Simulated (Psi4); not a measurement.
# SCS(N)-MP2/def2-TZVP (core potential) run of ZrH4 (SMILES [H][Zr]([H])([H])[H])

Aim: the energy difference between two shapes of ZrH4 at SCS(N)-MP2/def2-TZVP (core potential), from 2 runs. 

The results are computed with Psi4 1.11.

2 further runs of the same task are left out: 2 set aside as unsound or not needed.

### 1 Starting point

ZrH4 has 5 atoms, charge 0, and is taken as a singlet. As SMILES, `[H][Zr]([H])([H])[H]`. The shape comes from GFN2-xTB, which is rough for such elements, and wasn't checked as a minimum.

Bond lengths: Zr1–H2 1.918 Å, Zr1–H3 1.918 Å, Zr1–H4 1.917 Å, Zr1–H5 1.919 Å. Angles: H2–Zr1–H3 109.6°, H2–Zr1–H4 109.7°, H2–Zr1–H5 109.2°, H3–Zr1–H4 109.7°, H3–Zr1–H5 109.2°, H4–Zr1–H5 109.4°.

### 2 The energy at SCS(N)-MP2/def2-TZVP (core potential)

File h4zr.in:

```
memory 1.6 GB

molecule {
  0 1
  Zr     0.000680     0.003910     0.000810
  H      0.010660    -0.019090     1.918700
  H      1.804530     0.009360    -0.650970
  H     -0.916040     1.568130    -0.622590
  H     -0.899830    -1.562310    -0.645950
}

set reference rhf
set scf_type direct
set num_frozen_docc 0

energy("scs(n)-mp2/def2-TZVP")
print_variables()
```

Launch:

```bash
psi4 -i h4zr.in -o h4zr.out -n 1
```

h4zr.out:

```text
Psi4 1.11 release

   => Loading Basis Set <=

    Name: DEF2-TZVP
    Role: ORBITAL
    Keyword: BASIS

    !!!  WARNING: ECP capability is in beta. Please check occupations closely.  !!!

         ---------------------------------------------------------
                                   SCF
                              RHF Reference
                        1 Threads,   1525 MiB Core
         ---------------------------------------------------------

  ==> Geometry <==

    Molecular point group: c1
    Full point group: C1

    Geometry (in Angstrom), charge = 0, multiplicity = 1:

       Center              X                  Y                   Z               Mass
    ------------   -----------------  -----------------  -----------------  -----------------
         ZR           0.000036478083     0.000209748976     0.000043451834    89.904697700000
         H            0.010016478083    -0.022790251024     1.917933451834     1.007825032230
         H            1.803886478083     0.005659748976    -0.651736548166     1.007825032230
         H           -0.916683521917     1.564429748976    -0.623356548166     1.007825032230
         H           -0.900473521917    -1.566010251024    -0.646716548166     1.007825032230

  Running in c1 symmetry.

  Rotational constants: A =      1.70750  B =      1.70597  C =      1.70151 [cm^-1]
  Rotational constants: A =  51189.58189  B =  51143.82411  C =  51009.85650 [MHz]
  Nuclear repulsion =   14.256565510678408

  Charge       = 0
  Multiplicity = 1
  Electrons    = 16
  Nalpha       = 8
  Nbeta        = 8

  ==> Algorithm <==

  SCF Algorithm Type is DIRECT.
  DIIS enabled.
  MOM disabled.
  Fractional occupation disabled.
  Guess Type is SAD.
  Energy threshold   = 1.00e-08
  Density threshold  = 1.00e-08
  Integral threshold = 1.00e-12

  ==> Primary Basis <==

  Basis Set: DEF2-TZVP
    Blend: DEF2-TZVP
    Number of shells: 30
    Number of basis functions: 64
    Number of Cartesian functions: 70
    Spherical Harmonics?: true
    Max angular momentum: 3

  Core potential: DEF2-TZVP
    Number of shells: 4
    Number of ECP primitives: 14
    Number of ECP core electrons: 28
    Max angular momentum: 3

   => Loading Basis Set <=

    Name: (DEF2-TZVP AUX)
    Role: JKFIT
    Keyword: DF_BASIS_SCF

  Starting with a DF guess...

  ==> Integral Setup <==

  DFHelper Memory: AOs need 0.012 GiB; user supplied 1.118 GiB.
  SCF_SUBTYPE=INCORE selected. In-core MEM_DF algorithm will be used.
  Using in-core AOs.

  ==> MemDFJK: Density-Fitted J/K Matrices <==

    J tasked:                   Yes
    K tasked:                   Yes
    wK tasked:                   No
    Memory [MiB]:              1144
    Algorithm:                 Core
    Schwarz Cutoff:           1E-12
    Mask sparsity (%):       0.0000
    Fitting Condition:        1E-10

   => Auxiliary Basis Set <=

  Basis Set: (DEF2-TZVP AUX)
    Blend: DEF2-UNIVERSAL-JKFIT
    Number of shells: 73
    Number of basis functions: 327
    Number of Cartesian functions: 464
    Spherical Harmonics?: true
    Max angular momentum: 6

  Minimum eigenvalue in the overlap matrix is 1.5306003428E-02.
  Reciprocal condition number of the overlap matrix is 3.3398748856E-03.
    Using symmetric orthogonalization.

  ==> Pre-Iterations <==

  SCF Guess: Superposition of Atomic Densities via on-the-fly atomic UHF (no occupation information).

   -------------------------
    Irrep   Nso     Nmo
   -------------------------
     A         64      64
   -------------------------
    Total      64      64
   -------------------------

  ==> Iterations <==

                           Total Energy        Delta E     RMS |[F,P]|

   @DF-RHF iter SAD:   -48.25141361943570   -4.82514e+01   0.00000e+00
   @DF-RHF iter   1:   -48.70898487000248   -4.57571e-01   3.81694e-03 ADIIS/DIIS
   @DF-RHF iter   2:   -48.76654481119693   -5.75599e-02   1.67053e-03 ADIIS/DIIS
   @DF-RHF iter   3:   -48.77302294207151   -6.47813e-03   3.60856e-04 ADIIS/DIIS
   @DF-RHF iter   4:   -48.77405889227752   -1.03595e-03   8.91070e-05 DIIS
   @DF-RHF iter   5:   -48.77414958379855   -9.06915e-05   2.44902e-05 DIIS
   @DF-RHF iter   6:   -48.77415848310725   -8.89931e-06   5.92172e-06 DIIS
   @DF-RHF iter   7:   -48.77415892311203   -4.40005e-07   2.43954e-06 DIIS
   @DF-RHF iter   8:   -48.77415899118954   -6.80775e-08   7.89970e-07 DIIS
   @DF-RHF iter   9:   -48.77415899936337   -8.17382e-09   2.06973e-07 DIIS
   @DF-RHF iter  10:   -48.77415899994701   -5.83647e-10   5.13930e-08 DIIS
   @DF-RHF iter  11:   -48.77415899998420   -3.71898e-11   1.03807e-08 DIIS
   @DF-RHF iter  12:   -48.77415899998564   -1.43530e-12   3.45098e-09 DIIS

  DF guess converged.

  ==> DirectJK: Integral-Direct J/K Matrices <==

    J tasked:                  Yes
    K tasked:                  Yes
    wK tasked:                  No
    Integrals threads:           1
    Screening Type:           CSAM
    Screening Cutoff:        1E-12
    Incremental Fock:           No

   @RHF iter  13:   -48.77412680989515   -4.87741e+01   6.04430e-06 DIIS
   @RHF iter  14:   -48.77412685782134   -4.79262e-08   7.05404e-07 DIIS
   @RHF iter  15:   -48.77412685878602   -9.64675e-10   7.52703e-08 DIIS
   @RHF iter  16:   -48.77412685879857   -1.25482e-11   1.73095e-08 DIIS
   @RHF iter  17:   -48.77412685879960   -1.03029e-12   3.18043e-09 DIIS
  Energy and wave function converged.

  ==> Post-Iterations <==

    Orbital Energies [Eh]
    ---------------------

    Doubly Occupied:

       1A     -2.621710     2A     -1.590762     3A     -1.590712
       4A     -1.590698     5A     -0.458020     6A     -0.430310
       7A     -0.430262     8A     -0.430246

    Virtual:

       9A      0.027135    10A      0.027328    11A      0.027410
      12A      0.041434    13A      0.041437    14A      0.087114
      15A      0.126328    16A      0.126338    17A      0.126382
      18A      0.215539    19A      0.215807    20A      0.215922
      21A      0.231799    22A      0.243994    23A      0.243998
      24A      0.331309    25A      0.331964    26A      0.332234
      27A      0.484739    28A      0.524352    29A      0.524397
      30A      0.524424    31A      0.968746    32A      0.968748
      33A      0.979008    34A      0.979280    35A      0.979433
      36A      0.986233    37A      0.986359    38A      0.986378
      39A      1.135980    40A      1.136090    41A      1.136414
      42A      1.171687    43A      1.199123    44A      1.199171
      45A      1.199286    46A      1.274858    47A      1.841421
      48A      1.842078    49A      1.842357    50A      1.868658
      51A      1.869289    52A      1.870577    53A      1.892288
      54A      1.892346    55A      2.366907    56A      2.371367
      57A      2.371541    58A      2.372676    59A      2.905469
      60A      3.030530    61A      3.030597    62A      3.030911
      63A     20.099697    64A     72.536463

    Final Occupation by Irrep:
              A
    DOCC [     8 ]
    NA   [     8 ]
    NB   [     8 ]

  @RHF Final Energy:   -48.77412685879960

   => Energetics <=

    Nuclear Repulsion Energy =             14.2565655106784082
    One-Electron Energy =                -107.7759458758645792
    Two-Electron Energy =                  44.7452535063865682
    Total Energy =                        -48.7741268587995975

Computation Completed

Properties will be evaluated at   0.000000,   0.000000,   0.000000 [a0]

Properties computed using the SCF density matrix

 Multipole Moments:

 ------------------------------------------------------------------------------------
     Multipole            Electronic (a.u.)      Nuclear  (a.u.)        Total (a.u.)
 ------------------------------------------------------------------------------------

 L = 1.  Multiply by 2.5417464519 to convert [e a0] to [Debye]
 Dipole X            :          0.0077291           -0.0053221            0.0024070
 Dipole Y            :          0.0451129           -0.0306023            0.0145106
 Dipole Z            :          0.0091501           -0.0063396            0.0028105
 Magnitude           :                                                    0.0149750

 ------------------------------------------------------------------------------------

	total time  =          2 seconds =       0.03 minutes
 MINTS: Wrapper to libmints.

   Calculation information:
      Number of threads:                 1
      Number of atoms:                   5
      Number of AO shells:              30
      Number of SO shells:              30
      Number of primitives:             44
      Number of atomic orbitals:        70
      Number of basis functions:        64

      Number of irreps:                  1
      Integral cutoff                 1.00e-12
      Number of functions per irrep: [  64 ]

 OEINTS: Overlap, kinetic, potential, dipole, and quadrupole integrals
         stored in file 35.

      Computing two-electron integrals...done
      Computed 1851632 non-zero two-electron integrals.
        Stored in file 33.

  Module OCC Options:
  ----------------------------------------------------------------------------
  ACTIVE                        => (empty)
  BASIS_RELATIVISTIC            => (empty)
  BENCH                         => (empty)
  CACHELEVEL                    => (empty)
  CCL_ENERGY                    => (empty)
  CC_MAXITER                    => (empty)
  CC_TYPE                       => (empty)
  CEPA_OS_SCALE                 => (empty)
  CEPA_SOS_SCALE                => (empty)
  CEPA_SS_SCALE                 => (empty)
  CEPA_TYPE                     => (empty)
  CI_TYPE                       => (empty)
  CUBEPROP_BASIS_FUNCTIONS      => (empty)
  CUBEPROP_FILEPATH             => (empty)
  CUBEPROP_ISOCONTOUR_THRESHOLD => (empty)
  CUBEPROP_ORBITALS             => (empty)
  CUBEPROP_TASKS                => (empty)
  CUBIC_BASIS_TOLERANCE         => (empty)
  CUBIC_BLOCK_MAX_POINTS        => (empty)
  CUBIC_GRID_OVERAGE            => (empty)
  CUBIC_GRID_SPACING            => (empty)
  CUTOFF                        => (empty)
  DDX                           => (empty)
  DEBUG                         => (empty)
  DERTYPE                       => (empty)
  DF_BASIS_CC                   => (empty)
  DIE_IF_NOT_CONVERGED          => (empty)
  DIIS_MAX_VECS                 => (empty)
  DIIS_MIN_VECS                 => (empty)
  DKH_ORDER                     => (empty)
  DOCC                          => (empty)
  DO_DIIS                       => (empty)
  DO_LEVEL_SHIFT                => (empty)
  DO_SCS                        => (empty)
  DO_SOS                        => (empty)
  E3_SCALE                      => (empty)
  EA_POLES                      => (empty)
  EKT_EA                        => (empty)
  EKT_IP                        => (empty)
  EP_EA_POLES                   => (empty)
  EP_IP_POLES                   => (empty)
  EP_MAXITER                    => (empty)
  EXTERNAL_POTENTIAL_SYMMETRY   => (empty)
  E_CONVERGENCE                 => 1e-06           !
  FREEZE_CORE                   => (empty)
  FREEZE_CORE_POLICY            => (empty)
  FROZEN_DOCC                   => (empty)
  FROZEN_UOCC                   => (empty)
  INTEGRAL_PACKAGE              => (empty)
  IP_POLES                      => (empty)
  LEVEL_SHIFT                   => (empty)
  LITERAL_CFOUR                 => (empty)
  LS_THC_BASIS_TOLERANCE        => (empty)
  LS_THC_DF                     => (empty)
  LS_THC_PRUNING_SCHEME         => (empty)
  LS_THC_RADIAL_POINTS          => (empty)
  LS_THC_SPHERICAL_POINTS       => (empty)
  LS_THC_S_EPSILON              => (empty)
  LS_THC_WEIGHTS_TOLERANCE      => (empty)
  MAT_NUM_COLUMN_PRINT          => (empty)
  MAX_MOGRAD_CONVERGENCE        => (empty)
  MAX_RADIAL_MOMENT             => (empty)
  MBIS_D_CONVERGENCE            => (empty)
  MBIS_MAXITER                  => (empty)
  MBIS_PRUNING_SCHEME           => (empty)
  MBIS_RADIAL_POINTS            => (empty)
  MBIS_SPHERICAL_POINTS         => (empty)
  MOGRAD_DAMPING                => (empty)
  MOLDEN_WITH_VIRTUAL           => (empty)
  MO_MAXITER                    => (empty)
  MO_READ                       => (empty)
  MO_STEP_MAX                   => (empty)
  MO_WRITE                      => (empty)
  MP2_OS_SCALE                  => (empty)
  MP2_SOS_SCALE                 => (empty)
  MP2_SOS_SCALE2                => (empty)
  MP2_SS_SCALE                  => (empty)
  MP2_TYPE                      => (empty)
  MP_TYPE                       => (empty)
  NAT_ORBS                      => (empty)
  NUM_FROZEN_DOCC               => 0               !
  NUM_FROZEN_UOCC               => (empty)
  NUM_GPUS                      => (empty)
  OCC_ORBS_PRINT                => (empty)
  OEPROP                        => (empty)
  OPT_METHOD                    => (empty)
  ORBITAL_OPTIMIZER_PACKAGE     => (empty)
  ORB_OPT                       => FALSE           !
  ORB_RESP_SOLVER               => (empty)
  ORTH_TYPE                     => (empty)
  OS_SCALE                      => (empty)
  PARENT_SYMMETRY               => (empty)
  PCG_BETA_TYPE                 => (empty)
  PCG_CONVERGENCE               => (empty)
  PCG_MAXITER                   => (empty)
  PCM                           => (empty)
  PE                            => (empty)
  PRINT                         => (empty)
  PRINT_NOONS                   => (empty)
  PROPERTIES                    => (empty)
  PROPERTIES_ORIGIN             => (empty)
  PUREAM                        => (empty)
  QC_MODULE                     => (empty)
  RAS1                          => (empty)
  RAS2                          => (empty)
  RAS3                          => (empty)
  RAS4                          => (empty)
  RELATIVISTIC                  => (empty)
  RELAXED                       => (empty)
  REMP_A                        => (empty)
  RESTRICTED_DOCC               => (empty)
  RESTRICTED_UOCC               => (empty)
  RMS_MOGRAD_CONVERGENCE        => (empty)
  R_CONVERGENCE                 => (empty)
  SCF_TYPE                      => DIRECT          !
  SCREENING                     => (empty)
  SCS_TYPE                      => (empty)
  SOCC                          => (empty)
  SOS_TYPE                      => (empty)
  SPIN_SCALE_TYPE               => SCSN            !
  SS_SCALE                      => (empty)
  SYMMETRIZE                    => (empty)
  TPDM_ABCD_TYPE                => (empty)
  WFN                           => (empty)
  WFN_TYPE                      => OMP2            !
  WRITER_FILE_LABEL             => (empty)
  ZORA_BASIS_TOLERANCE          => (empty)
  ZORA_NR_DEBUG                 => (empty)
  ZORA_PRUNING_SCHEME           => (empty)
  ZORA_RADIAL_POINTS            => (empty)
  ZORA_SPHERICAL_POINTS         => (empty)

 ==============================================================================
 ==============================================================================
 ==============================================================================

                             MP2

 ==============================================================================
 ==============================================================================
 ==============================================================================

	MO spaces per irreps...

	IRREP   FC    OCC   VIR  FV
	==============================
	   A     0     8    56    0
	==============================

	Memory is   1600 MB
	Cost of iabc is      8 MB
	Cost of abcd is     72 MB
	Switching to the incore algorithm for iabc..
	Switching to the incore algorithm for abcd..

	Computing MP2 energy using SCF MOs (Canonical MP2)...
	==============================================================================
	Nuclear Repulsion Energy (a.u.)    :    14.25656551067841
	SCF Energy (a.u.)                  :   -48.77412685879960
	REF Energy (a.u.)                  :   -48.77412685879960
	Alpha-Alpha Contribution (a.u.)    :    -0.03433994709231
	Alpha-Beta Contribution (a.u.)     :    -0.23085231664809
	Beta-Beta Contribution (a.u.)      :    -0.03433994709231
	Scaled_SS Correlation Energy (a.u.):    -0.02289329806154
	Scaled_OS Correlation Energy (a.u.):    -0.27702277997771
	SCS-MP2 Total Energy (a.u.)        :   -49.07404293683885
	SOS-MP2 Total Energy (a.u.)        :   -49.05114963877730
	SCSN-MP2 Total Energy (a.u.)       :   -48.89500347256453
	SCS-MP2-VDW Total Energy (a.u.)    :   -49.10395777120146
	SOS-PI-MP2 Total Energy (a.u.)     :   -49.09732010210692
	MP2 Correlation Energy (a.u.)      :    -0.29953221083271
	MP2 Total Energy (a.u.)            :   -49.07365906963231
	==============================================================================

	total time  =          0 seconds =       0.00 minutes

  Variable Map:
  ----------------------------------------------------------------------------
  "CURRENT CORRELATION ENERGY"           =>      -0.120876613765
  "CURRENT ENERGY"                       =>     -48.895003472565
  "CURRENT REFERENCE ENERGY"             =>     -48.774126858800
  "DD SOLVATION ENERGY"                  =>       0.000000000000
  "HF KINETIC ENERGY"                    =>      16.998186645560
  "HF POTENTIAL ENERGY"                  =>     -65.772313504359
  "HF TOTAL ENERGY"                      =>     -48.774126858800
  "HF VIRIAL RATIO"                      =>       3.869372355759
  "MP2 CORRELATION ENERGY"               =>      -0.299532210833
  "MP2 DOUBLES ENERGY"                   =>      -0.299532210833
  "MP2 OPPOSITE-SPIN CORRELATION ENERGY" =>      -0.230852316648
  "MP2 SAME-SPIN CORRELATION ENERGY"     =>      -0.068679894185
  "MP2 SINGLES ENERGY"                   =>       0.000000000000
  "MP2 TOTAL ENERGY"                     =>     -49.073659069632
  "NUCLEAR REPULSION ENERGY"             =>      14.256565510678
  "ONE-ELECTRON ENERGY"                  =>    -107.775945875865
  "PCM POLARIZATION ENERGY"              =>       0.000000000000
  "PE ENERGY"                            =>       0.000000000000
  "SCF ITERATION ENERGY"                 =>     -48.774126858800
  "SCF ITERATIONS"                       =>      17.000000000000
  "SCF TOTAL ENERGY"                     =>     -48.774126858800
  "SCS(N)-MP2 CORRELATION ENERGY"        =>      -0.120876613765
  "SCS(N)-MP2 TOTAL ENERGY"              =>     -48.895003472565
  "SCS-MP2 CORRELATION ENERGY"           =>      -0.299916078039
  "SCS-MP2 TOTAL ENERGY"                 =>     -49.074042936839
  "SCS-MP2-VDW CORRELATION ENERGY"       =>      -0.329830912402
  "SCS-MP2-VDW TOTAL ENERGY"             =>     -49.103957771201
  "SOS-MP2 CORRELATION ENERGY"           =>      -0.277022779978
  "SOS-MP2 TOTAL ENERGY"                 =>     -49.051149638777
  "SOS-PI-MP2 CORRELATION ENERGY"        =>      -0.323193243307
  "SOS-PI-MP2 TOTAL ENERGY"              =>     -49.097320102107
  "TWO-ELECTRON ENERGY"                  =>      44.745253506387

  Array Variable Map:
  ----------------------------------------------------------------------------
  "CURRENT DIPOLE"                       =>       0.002406979955 ... 0.002810515229 1 by 3
  "SCF DIPOLE"                           =>       0.002406979955 ... 0.002810515229 1 by 3
  "SCF TOTAL ENERGIES"                   =>     -48.774126809895 ... -48.774126858800 1 by 5

    Psi4 run time: 0:00:01.99
```

Run time: 3.3 s. Hardware: 1 thread of Intel Xeon 6975P-C (Granite Rapids), shared host; peak memory 0.26 GiB.

[end of part 1 of 2]
